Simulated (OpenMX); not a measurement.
CuF:

```
Cu F
1.0
     2.47101    0.00000    0.00000
     0.00000    2.47101    0.00000
     0.00000    0.00000    3.41650
Cu F
1 1
Direct
  0.00000 0.00000 0.00000
  0.50000 0.50000 0.50000
```

The cell was built by a generator and needn't be a form met in nature.

Base run:

* Program: OpenMX 3.8.5
* Functional: PBE
* Dispersion: D3(BJ)
* Potentials or basis: OpenMX 2013 PBE set, Cu6.0H-s3p2d2, F6.0-s2p2d1, grid cutoff 500 Ry
* k mesh: 9 × 9 × 7
* Occupations: fermi-dirac, width 0.05 eV
* Spin: no spin polarisation

Its results: band gap on the k mesh none (metal or under the smearing width); pressure 2.5 GPa; largest force 0.056 eV/Å.

Question: The run is repeated on the same cell with these changes: dispersion from D3(BJ) to none. What comes out?

Answer: Band gap on the k mesh none (metal or under the smearing width); pressure 6.4 GPa; largest force 0.056 eV/Å.

Dispersion adds attraction, which lowers the pressure at fixed volume and, as a term added to the energy, leaves the levels alone.

Caveats: the basis of atomic orbitals isn't converged, which shifts pressures, moduli and gaps; the run has no spin polarisation; semilocal functionals often make such compounds metallic where correlation or magnetic order opens a gap, which also shifts bond lengths; pairwise dispersion overbinds metals, which lowers pressure and volume (some runs).

Not every run made on this cell is shown here.

Wall-clock times with 2 atoms in the input: PBE single point, 59 s; PBE+D3(BJ) single point, 62 s. They ran on one thread of Arm Neoverse V2. Each time covers all that its run computed. The hosts were shared with other jobs.
